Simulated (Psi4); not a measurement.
**InCl2F (SMILES [F][In]([Cl])[Cl]) at BLYP/def2-SVP (core potential)**

What is the vertical singlet–triplet gap of InCl2F at BLYP/def2-SVP (core potential)? 

Program for the calculation: Psi4 1.11.

22 further runs of the same task are left out: 19 that didn't finish, 3 set aside as unsound or not needed.

## (1) The structure to begin with

The species is InCl2F (4 atoms), meant as a singlet with charge 0. As SMILES, `[F][In]([Cl])[Cl]`. The shape is that of a PBE0-D4/def2-TZVP optimisation.

Bond lengths: F1–In2 1.926 Å, In2–Cl3 2.285 Å, In2–Cl4 2.285 Å. Angles: F1–In2–Cl3 117.6°, F1–In2–Cl4 117.6°, Cl3–In2–Cl4 124.8°.

## (2) Energy and gradient at BLYP/def2-SVP (core potential)

calc.in reads:

```
memory 2.2 GB

molecule {
  0 1
  F      0.43633776     1.87479729     3.17266119
  In     0.03609377     0.01738548     0.06727425
  Cl     2.26804929    -3.65340752    -0.37000838
  Cl    -2.63560103     1.64727426    -2.90828851
  units bohr
  symmetry c1
  no_reorient
  no_com
}

set globals {
  basis def2-SVP
  puream true
  e_convergence 1e-09
  d_convergence 1e-08
  scf_type pk
  dft_radial_points 99
  dft_spherical_points 590
}

e, wfn = gradient("blyp", return_wfn=True)
oeprop(wfn, "DIPOLE", "LOWDIN_CHARGES", "QUADRUPOLE")
```

Command:

```sh
$ psi4 -i calc.in -o calc.out -n 1
```

calc.out:

```text
[...]
    !!!  WARNING: ECP capability is in beta. Please check occupations closely.  !!!
[...]
  Running in c1 symmetry.
[...]
  Nuclear repulsion =  299.904224818262151
[...]
  Multiplicity = 1
[...]
  Nalpha       = 32
  Nbeta        = 32
[...]
    Number of basis functions: 76
[...]
   @RKS iter   1: -1209.90524540655929   -8.68750e-01   8.24795e-03 DIIS/ADIIS
[...]
   @RKS iter  12: -1210.05916022213455   -3.86535e-12   5.21347e-09 DIIS
[...]
    Orbital Energies [Eh]
    ---------------------
    Doubly Occupied:
       1A   -100.715692     2A   -100.715682     3A    -24.255904
       4A     -9.181818     5A     -9.181808     6A     -7.018870
       7A     -7.018859     8A     -7.011181     9A     -7.011170
      10A     -7.010356    11A     -7.010345    12A     -4.540981
      13A     -2.986084    14A     -2.979731    15A     -2.977093
      16A     -0.997955    17A     -0.781127    18A     -0.776082
      19A     -0.746865    20A     -0.744359    21A     -0.737430
      22A     -0.710530    23A     -0.705024    24A     -0.418961
      25A     -0.344568    26A     -0.344370    27A     -0.321398
      28A     -0.304818    29A     -0.296185    30A     -0.288106
      31A     -0.287489    32A     -0.283894
[...]
  @RKS Final Energy: -1210.05916022213455
   => Energetics <=
    Nuclear Repulsion Energy =            299.9042248182621506
    One-Electron Energy =               -2343.0563819066996984
    Two-Electron Energy =                 916.8096170990039582
    DFT Exchange-Correlation Energy =     -83.7166202327009472
    Empirical Dispersion Energy =           0.0000000000000000
    VV10 Nonlocal Energy =                  0.0000000000000000
    Total Energy =                      -1210.0591602221345511
[...]
  -Total Gradient:
     Atom            X                  Y                   Z
    ------   -----------------  -----------------  -----------------
       1       -0.002429321778    -0.011274675046    -0.018851599686
       2        0.000223077019     0.000979354553     0.001661706939
       3       -0.011065643537     0.018290748517     0.002282187830
       4        0.013267156160    -0.008017340440     0.014871077070
[...]
 Multipole Moments:
 ------------------------------------------------------------------------------------
     Multipole            Electronic (a.u.)      Nuclear  (a.u.)        Total (a.u.)
 ------------------------------------------------------------------------------------
 L = 1.  Multiply by 2.5417464519 to convert [e a0] to [Debye]
 Dipole X            :          1.5233939           -1.5633706           -0.0399767
 Dipole Y            :         16.6802881          -16.8659947           -0.1857066
 Dipole Z            :         25.4541217          -25.7643372           -0.3102155
 Magnitude           :                                                    0.3637565
 L = 2.  Multiply by 1.3450342976 to convert [e a0^2] to [Debye ang]
 Quadrupole XX       :       -245.6548669          207.2783600          -38.3765069
 Quadrupole XY       :        209.1757083         -207.2947419            1.8809665
[...]
```

It took 6.9 s on 1 thread of Intel Xeon 6975P-C (Granite Rapids), shared host; peak memory 0.61 GiB.

## (3) The triplet: the energy at UBLYP/def2-SVP (core potential)

cl2fin.in reads:

```
memory 2200 mb

molecule molecule1 {
  0 3
  F      0.230900     0.992100     1.678900
  In     0.019100     0.009200     0.035600
  Cl     1.200200    -1.933300    -0.195800
  Cl    -1.394700     0.871700    -1.539000
  units angstrom
  symmetry c1
  no_reorient
  no_com
}

set {
  basis                def2-SVP
  reference            uks
  puream               true
  e_convergence        1e-09
  d_convergence        1e-08
  scf_type             pk
  dft_radial_points    99
  dft_spherical_points 590
  maxiter              100
}

E = energy('blyp')
```

Command:

```sh
$ psi4 -i cl2fin.in -o cl2fin.out -n 1
```

cl2fin.out:

```text
[...]
    !!!  WARNING: ECP capability is in beta. Please check occupations closely.  !!!
[...]
  Running in c1 symmetry.
[...]
  Nuclear repulsion =  299.904224814640884
[...]
  Multiplicity = 3
[...]
  Nalpha       = 33
  Nbeta        = 31
[...]
    Number of basis functions: 76
[...]
   @UKS iter   1: -1209.66989034118455   -6.34301e-01   9.22823e-03 ADIIS/DIIS
[...]
   @UKS iter  71: -1209.90073721055069   -1.81899e-12   1.24012e-09 DIIS
[...]
   @S^2 Observed:                2.001636475E+00
[...]
    Orbital Energies [Eh]
    ---------------------
    Alpha Occupied:
       1A   -100.734616     2A   -100.734608     3A    -24.253811
       4A     -9.202139     5A     -9.202134     6A     -7.038734
       7A     -7.038722     8A     -7.034710     9A     -7.034704
      10A     -7.029614    11A     -7.029607    12A     -4.492785
      13A     -2.934964    14A     -2.934001    15A     -2.930394
      16A     -0.998308    17A     -0.782843    18A     -0.777866
      19A     -0.701397    20A     -0.698056    21A     -0.694778
      22A     -0.690611    23A     -0.688734    24A     -0.416079
      25A     -0.355585    26A     -0.352147    27A     -0.324160
      28A     -0.322782    29A     -0.319565    30A     -0.317549
      31A     -0.305493    32A     -0.304449    33A     -0.130159
[...]
  @UKS Final Energy: -1209.90073721055069
   => Energetics <=
    Nuclear Repulsion Energy =            299.9042248146408838
    One-Electron Energy =               -2343.2603447451556349
    Two-Electron Energy =                 917.1643019055877630
    DFT Exchange-Correlation Energy =     -83.7089191856237989
    Empirical Dispersion Energy =           0.0000000000000000
    VV10 Nonlocal Energy =                  0.0000000000000000
    Total Energy =                      -1209.9007372105506875
[...]
 Multipole Moments:
 ------------------------------------------------------------------------------------
     Multipole            Electronic (a.u.)      Nuclear  (a.u.)        Total (a.u.)
 ------------------------------------------------------------------------------------
 L = 1.  Multiply by 2.5417464519 to convert [e a0] to [Debye]
 Dipole X            :          1.4896780           -1.5633704           -0.0736924
 Dipole Y            :         16.5238928          -16.8659946           -0.3421018
 Dipole Z            :         25.1922573          -25.7643370           -0.5720797
 Magnitude           :                                                    0.6706261
[...]
```

Run time: 27 s. Hardware: 1 thread of Intel Xeon 6975P-C (Granite Rapids), shared host; peak memory 0.61 GiB.

## (4) What came out

At BLYP/def2-SVP (core potential):

| quantity | value |
| --- | --- |
| singlet: total energy | -1210.05916 Eh |
| singlet: dipole moment | 0.92 D |
| singlet: HOMO energy | -7.73 eV |
| singlet: LUMO energy | -3.60 eV |
| singlet: HOMO–LUMO gap | 4.12 eV |
| singlet: largest force on an atom | 1.136 eV/Å |
| triplet: total energy | -1209.90074 Eh |
| triplet: dipole moment | 1.70 D |
| triplet: HOMO energy (highest over α and β) | -3.54 eV |
| triplet: ⟨S²⟩ | 2.002 |
| vertical energy of the triplet above the singlet | 4.311 eV |

At this shape the triplet lies 4.31 eV (99 kcal/mol) above the singlet. The largest force (singlet) is 1.14 eV/Å: the shape isn't a stationary point for this species at this level.
